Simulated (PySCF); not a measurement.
# ThS2: forces at shaken geometries

Aim: move all atoms of relaxed ThS2 at random and read energies and forces. It is a constructed species; whether it can be made isn't addressed.

The runs use PySCF 2.14.0; BP86, Th Stuttgart RSC 1997 with ECP60, S def2-SVP; scalar-relativistic core potentials, no spin–orbit coupling.

3 further runs of the same task are left out: 1 for a known fault of the program, 2 that didn't finish.

**1. Starting geometry**

3 atoms, charge 0, spin multiplicity 1.

Bond lengths: Th1–S2 2.417 Å, Th1–S3 2.417 Å. Angles: S2–Th1–S3 110.8°.

As a file:

```xyz
3

Th    0.7719   -0.0046    0.0000
S    -0.6015    0.0036    1.9892
S    -0.6015    0.0036   -1.9892
```

Formal oxidation states: Th +4. An earlier session relaxed this geometry at BP86, Th Stuttgart RSC 1997 with ECP60, S def2-SVP (singlet, point group C2v).

Its energy there is -1204.147662 Eh.

**2. Atoms moved at random, σ = 0.06 Å**

Input file run.py (the lines that set the calculation):

```python
mol = gto.M(atom='''
Th     0.71324     0.05636     0.03086
S     -0.51200    -0.00077     2.01256
S     -0.63234    -0.05303    -2.04342''',
    basis={'Th': 'Stuttgart RSC 1997', 'S': 'def2-SVP'},
    ecp={'Th': 'Stuttgart RSC 1997'},
    charge=0, spin=0)
mf = dft.RKS(mol, xc='B88,P86')
mf.grids.atom_grid = (50, 194)  # f atoms: unpruned, at least (60, 302)
mf = mf.density_fit()  # fitting sets: Th AutoAux, S def2-universal-JKFIT
mf.conv_tol = 1e-08; mf.max_cycle = 55
mf.kernel(dm0)  # dm0: the density of the relaxed state
```

Command:

```bash
$ OMP_NUM_THREADS=2 python run.py
```

What it wrote:

```text
init E= -1204.14929191855
  HOMO = -0.19722508985351  LUMO = -0.135384803092146  gap/eV = 1.68276
cycle= 1 E= -1204.13413650722  delta_E= 0.0152  |g|= 0.151  |ddm|= 0.417
  HOMO = -0.16558574756462  LUMO = -0.125371326539399  gap/eV = 1.09429
cycle= 2 E= -1204.07288954875  delta_E= 0.0612  |g|= 0.426  |ddm|= 0.845
  HOMO = -0.191551939814818  LUMO = -0.130788390097352  gap/eV = 1.65346
cycle= 3 E= -1204.14278583323  delta_E= -0.0699  |g|= 0.0408  |ddm|= 0.634
  HOMO = -0.190299434505962  LUMO = -0.132933152880284  gap/eV = 1.56102
cycle= 4 E= -1204.14258062354  delta_E= 0.000205  |g|= 0.0472  |ddm|= 0.0977
  HOMO = -0.191074899336524  LUMO = -0.131684588162288  gap/eV = 1.61609
cycle= 5 E= -1204.14325891027  delta_E= -0.000678  |g|= 0.0105  |ddm|= 0.0627
  HOMO = -0.191422328543795  LUMO = -0.131962202966621  gap/eV = 1.61799
cycle= 6 E= -1204.14327669503  delta_E= -1.78e-05  |g|= 0.00263  |ddm|= 0.0206
  HOMO = -0.191384626738126  LUMO = -0.131861921528824  gap/eV = 1.61970
cycle= 7 E= -1204.14327870418  delta_E= -2.01e-06  |g|= 0.000722  |ddm|= 0.00367
  HOMO = -0.191382261559264  LUMO = -0.131849347540941  gap/eV = 1.61997
cycle= 8 E= -1204.1432788626  delta_E= -1.58e-07  |g|= 0.000136  |ddm|= 0.00109
  HOMO = -0.191382092291576  LUMO = -0.131850355160779  gap/eV = 1.61994
cycle= 9 E= -1204.1432788658  delta_E= -3.2e-09  |g|= 3.42e-05  |ddm|= 0.000277
  HOMO = -0.191381222330325  LUMO = -0.131851603810864  gap/eV = 1.61988
Extra cycle  E= -1204.143278865  delta_E= 7.92e-10  |g|= 6.52e-05  |ddm|= 0.000128
converged SCF energy = -1204.143278865
```

It took 5.9 s on 2 threads of Arm Neoverse V2, shared host.

Result: E = -1204.143279 Eh (+0.119 eV from the relaxed state), HOMO -5.21 eV, LUMO -3.59 eV, Mulliken charge on Th1 +0.36 e, largest force component 2.399 eV/Å. 

| atom | Fx | Fy | Fz (eV/Å) |
| --- | --- | --- | --- |
| Th1 | 0.837 | 0.000 | -2.399 |
| S2 | -1.174 | -0.042 | 1.666 |
| S3 | 0.337 | 0.043 | 0.733 |

**3. Atoms moved at random, σ = 0.1 Å**

run.py (the lines that set the calculation): that of step 2 with these lines changed.

```diff
@@ -1,5 +1,5 @@
 mol = gto.M(atom='''
-Th     0.71324     0.05636     0.03086
-S     -0.51200    -0.00077     2.01256
-S     -0.63234    -0.05303    -2.04342''',
+Th     0.82152    -0.09719    -0.04695
+S     -0.63839     0.09754     1.86113
+S     -0.61423     0.00221    -1.81418''',
     basis={'Th': 'Stuttgart RSC 1997', 'S': 'def2-SVP'},
```

Command:

```bash
$ OMP_NUM_THREADS=2 python run.py
```

What it wrote:

```text
init E= -1204.17191251465
  HOMO = -0.182511969613402  LUMO = -0.12542405859813  gap/eV = 1.55344
cycle= 1 E= -1204.12448915731  delta_E= 0.0474  |g|= 0.208  |ddm|= 0.606
  HOMO = -0.177975605721804  LUMO = -0.106472621167304  gap/eV = 1.94570
cycle= 2 E= -1204.01766446958  delta_E= 0.107  |g|= 0.604  |ddm|= 1.16
  HOMO = -0.185413141624952  LUMO = -0.128806986838274  gap/eV = 1.54033
cycle= 3 E= -1204.13468819004  delta_E= -0.117  |g|= 0.109  |ddm|= 0.974
  HOMO = -0.189777345940881  LUMO = -0.126177486738881  gap/eV = 1.73064
cycle= 4 E= -1204.13853617471  delta_E= -0.00385  |g|= 0.0315  |ddm|= 0.178
  HOMO = -0.188876517891858  LUMO = -0.126908590731906  gap/eV = 1.68623
cycle= 5 E= -1204.13885406892  delta_E= -0.000318  |g|= 0.00965  |ddm|= 0.053
  HOMO = -0.189138132153274  LUMO = -0.126961900122971  gap/eV = 1.69190
cycle= 6 E= -1204.13887192706  delta_E= -1.79e-05  |g|= 0.00452  |ddm|= 0.0155
  HOMO = -0.18895798020099  LUMO = -0.126849987646552  gap/eV = 1.69004
cycle= 7 E= -1204.13887589  delta_E= -3.96e-06  |g|= 0.00144  |ddm|= 0.00868
  HOMO = -0.188993837253867  LUMO = -0.126823808197671  gap/eV = 1.69173
cycle= 8 E= -1204.13887657579  delta_E= -6.86e-07  |g|= 0.000334  |ddm|= 0.00395
  HOMO = -0.188985613979141  LUMO = -0.126815094494762  gap/eV = 1.69175
cycle= 9 E= -1204.13887659786  delta_E= -2.21e-08  |g|= 8.11e-05  |ddm|= 0.000559
  HOMO = -0.188985435009771  LUMO = -0.126816462640132  gap/eV = 1.69170
cycle= 10 E= -1204.13887659925  delta_E= -1.39e-09  |g|= 2.56e-05  |ddm|= 0.000237
  HOMO = -0.188987221311523  LUMO = -0.126816549932573  gap/eV = 1.69175
Extra cycle  E= -1204.13887659882  delta_E= 4.31e-10  |g|= 5.2e-05  |ddm|= 9.91e-05
converged SCF energy = -1204.13887659882
```

It took 6.1 s on 2 threads of Arm Neoverse V2, shared host.

It gives: E = -1204.138877 Eh (+0.239 eV from the relaxed state), HOMO -5.14 eV, LUMO -3.45 eV, Mulliken charge on Th1 +0.32 e, largest force component 2.734 eV/Å. 

| atom | Fx | Fy | Fz (eV/Å) |
| --- | --- | --- | --- |
| Th1 | 2.047 | -0.143 | 2.473 |
| S2 | -0.034 | 0.004 | 0.261 |
| S3 | -2.013 | 0.140 | -2.734 |

**4. Atoms moved at random, σ = 0.06 Å**

run.py (the lines that set the calculation): that of step 3 with these lines changed.

```diff
@@ -1,5 +1,5 @@
 mol = gto.M(atom='''
-Th     0.82152    -0.09719    -0.04695
-S     -0.63839     0.09754     1.86113
-S     -0.61423     0.00221    -1.81418''',
+Th     0.74681    -0.01842     0.02699
+S     -0.54026    -0.04590     2.06609
+S     -0.63764     0.06689    -2.09308''',
     basis={'Th': 'Stuttgart RSC 1997', 'S': 'def2-SVP'},
```

Command:

```bash
$ OMP_NUM_THREADS=2 python run.py
```

What it wrote:

```text
init E= -1204.11218600568
  HOMO = -0.216259499023868  LUMO = -0.1502963913237  gap/eV = 1.79495
cycle= 1 E= -1204.13301494129  delta_E= -0.0208  |g|= 0.164  |ddm|= 0.415
  HOMO = -0.163598079378039  LUMO = -0.146813042492613  gap/eV = 0.45674
cycle= 2 E= -1203.80112470815  delta_E= 0.332  |g|= 1.04  |ddm|= 1.32
  HOMO = -0.184968931366897  LUMO = -0.132012918503029  gap/eV = 1.44101
cycle= 3 E= -1204.13707672013  delta_E= -0.336  |g|= 0.136  |ddm|=  1.1
  HOMO = -0.191531145717408  LUMO = -0.137617414355342  gap/eV = 1.46707
cycle= 4 E= -1204.14183354784  delta_E= -0.00476  |g|= 0.0749  |ddm|= 0.258
  HOMO = -0.192500949644464  LUMO = -0.136942694203282  gap/eV = 1.51182
cycle= 5 E= -1204.1433642592  delta_E= -0.00153  |g|= 0.0174  |ddm|= 0.0833
  HOMO = -0.192576740094167  LUMO = -0.136613739032838  gap/eV = 1.52283
cycle= 6 E= -1204.14346892607  delta_E= -0.000105  |g|= 0.00522  |ddm|= 0.0223
  HOMO = -0.192732776224385  LUMO = -0.136576440007385  gap/eV = 1.52809
cycle= 7 E= -1204.14347618609  delta_E= -7.26e-06  |g|= 0.00183  |ddm|= 0.00784
  HOMO = -0.192817544086684  LUMO = -0.136580861443468  gap/eV = 1.53028
cycle= 8 E= -1204.14347710923  delta_E= -9.23e-07  |g|= 0.00035  |ddm|= 0.00289
  HOMO = -0.192854505154883  LUMO = -0.136601548319348  gap/eV = 1.53072
cycle= 9 E= -1204.14347713549  delta_E= -2.63e-08  |g|= 0.000137  |ddm|= 0.000708
  HOMO = -0.1928496297506  LUMO = -0.136598440854749  gap/eV = 1.53067
cycle= 10 E= -1204.14347714031  delta_E= -4.82e-09  |g|= 2.64e-05  |ddm|= 0.000257
  HOMO = -0.192853995613235  LUMO = -0.136596641925101  gap/eV = 1.53084
Extra cycle  E= -1204.14347713594  delta_E= 4.37e-09  |g|= 0.000121  |ddm|= 0.000176
converged SCF energy = -1204.14347713594
```

Wall time 6.1 s (2 threads of Arm Neoverse V2, shared host).

Result: E = -1204.143477 Eh (+0.114 eV from the relaxed state), HOMO -5.25 eV, LUMO -3.72 eV, Mulliken charge on Th1 +0.37 e, largest force component 1.513 eV/Å. 

| atom | Fx | Fy | Fz (eV/Å) |
| --- | --- | --- | --- |
| Th1 | -0.892 | 0.061 | -1.508 |
| S2 | -0.046 | 0.006 | -0.005 |
| S3 | 0.938 | -0.067 | 1.513 |

**5. The displacements side by side**

| σ (Å) | energy rise (eV) | harmonic estimate −½ F·u (eV) | largest force component (eV/Å) |
| --- | --- | --- | --- |
| 0.06 | 0.119 | 0.121 | 2.40 |
| 0.1 | 0.239 | 0.243 | 2.73 |
| 0.06 | 0.114 | 0.109 | 1.51 |

Every displacement raises the energy. For a harmonic well the rise equals −½ F·u; the two differ by at most 4 % here (a move with σ = 0.06 Å), from anharmonicity, the grid and the small forces left at the relaxed point. Spin–orbit coupling is left out.
